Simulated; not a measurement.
# Cr¹⁹⁺ in [He] 2s2 2p1: an all-electron calculation

Aim: the levels, the sizes of the orbitals and the parts of the energy of the chromium ion Cr19+.

Method: scalar-relativistic Kohn-Sham, revPBE, spin-unpolarised, spherical densities, finite nucleus. Code: a radial shooting solver on a logarithmic mesh, Libxc functionals.

**1. The atom as given**

| Property | Result |
| --- | --- |
| element | chromium (Z = 24) |
| charge | +19 |
| electrons | 5 |
| configuration | [He] 2s2 2p1 |
| nuclear rms radius | 3.6452 fm |

The outer shells:

Cr¹⁹⁺
```
[He] core
2s [↑↓]
2p [↑ ][  ][  ]
```

In the logs a row gives level, spin channel, occupation and eigenvalue; Etot, Ekin, Encl (electron-nucleus), Eh (Hartree) and Exc are energies, all in hartree; err is the last residual, it the number of iterations.

**2. Self-consistent calculation**

The run's settings:

```text
Z 24
configuration [He] 2s2 2p1
relativity scalar-relativistic
functional pbe_r,pbe
spin unpolarised
nucleus finite rms 3.6452 fm
c 137.035999084
```

The run is started by

```
python run_ks.py task.json out
```

The same process makes all the runs of this session.

The program printed:

```text
1s      1   2.0000        -255.32280287
2s      1   2.0000         -55.32688949
2p      1   1.0000         -52.80270726
Etot -743.3205810402756
Ekin 753.5110583570656
Encl -1549.8675281421674
Eh 75.21485724530274
Exc -22.178968500476472
err 1.2314637845451299e-09
it 14
```

Run time: 0.05 s. Hardware: 1 thread of Arm Neoverse N1, shared host; peak memory 0.24 GiB.

Residual by iteration: 1.7e+01, 1.1e+01, 5.8e-02, 1.9e-02, 4.0e-04, 1.8e-05, 1.1e-05, 1.6e-06, 6.8e-07, 3.5e-07, 2.6e-07, 9.6e-09, 1.2e-09, 1.2e-09.

**3. Radial structure**

Sizes of the orbitals, from the radial functions (bohr):

| level | occupation | energy (eV) | <r> | outermost maximum (interpolated) | 90 % within | nodes |
| --- | --- | --- | --- | --- | --- | --- |
| 1s | 2 | -6947.7 | 0.06318 | 0.0415 | 0.113 | 0 |
| 2s | 2 | -1505.5 | 0.2677 | 0.230 | 0.410 | 1 |
| 2p | 1 | -1436.8 | 0.2305 | 0.183 | 0.371 | 0 |

The radial density on a logarithmic grid:

| r (bohr) | 4πr²ρ (e/bohr) |
| --- | --- |
| 0.00254 | 0.7456 |
| 0.00339 | 1.262 |
| 0.00452 | 2.107 |
| 0.00603 | 3.455 |
| 0.00804 | 5.528 |
| 0.0108 | 8.664 |
| 0.0144 | 12.84 |
| 0.0192 | 17.94 |
| 0.0257 | 23.19 |
| 0.0342 | 27.03 |
| 0.0456 | 27.45 |
| 0.0609 | 23.36 |
| 0.0812 | 16.35 |
| 0.108 | 10.80 |
| 0.144 | 10.11 |
| 0.193 | 12.21 |
| 0.259 | 11.30 |
| 0.345 | 6.274 |
| 0.461 | 1.809 |
| 0.614 | 0.2259 |
| 0.819 | 0.009361 |

Electron localisation function: r (bohr), ELF and a bar.

```
  0.00210  1.00 ##############################
  0.00280  1.00 ##############################
  0.00373  1.00 ##############################
  0.00498  1.00 ##############################
  0.00664  1.00 ##############################
  0.00885  1.00 ##############################
   0.0119  1.00 ##############################
   0.0159  1.00 ##############################
   0.0212  1.00 ##############################
   0.0282  1.00 ##############################
   0.0377  1.00 ##############################
   0.0502  0.99 ##############################
   0.0670  0.90 ###########################
   0.0894  0.34 ##########
    0.119  0.09 ###
    0.159  0.27 ########
    0.214  0.82 ########################
    0.285  0.93 ############################
    0.380  0.90 ###########################
    0.507  0.68 ####################
    0.676  0.11 ###
```

Slater integrals of the outer shells (eV):

| integral | shells | value |
| --- | --- | --- |
| F0 | 2p, 2p | 107.35 |
| F2 | 2p, 2p | 51.447 |
| F0 | 2p, 2s | 97.777 |
| G1 | 2p, 2s | 55.237 |
| F0 | 2p, 1s | 145.15 |
| G1 | 2p, 1s | 27.143 |
| F0 | 2s, 2s | 91.773 |
| F0 | 2s, 1s | 128.46 |
| G0 | 2s, 1s | 12.674 |
| F0 | 1s, 1s | 404.90 |

X-ray form factor f at sin θ/λ (1/Å): 0.05: 5.00, 0.15: 4.96, 0.25: 4.89, 0.4: 4.73, 0.6: 4.42, 1: 3.63, 1.5: 2.68.

**4. Results**

```
                        quantity                 value
                    total energy    -743.32058 hartree
exchange-correlation share of it                2.98 %
                            −T/E                1.0137
          highest occupied level        2p, -1436.8 eV
    most extended occupied level  2s, <r> = 0.268 bohr
 radius at density 0.001 e/bohr³            0.825 bohr
    maxima of the radial density                     2
         ionisation energy, NIST   1495 (semi-emp.) eV
```

**Reading.** 2 principal shells are occupied and 2 maxima appear in the radial density. Relativity lifts −T/E to 1.014. Minus the highest eigenvalue, 1436.8 eV, is 96 % of the tabulated ionisation energy (1495 eV). Spin polarisation and multiplet splitting are left out.
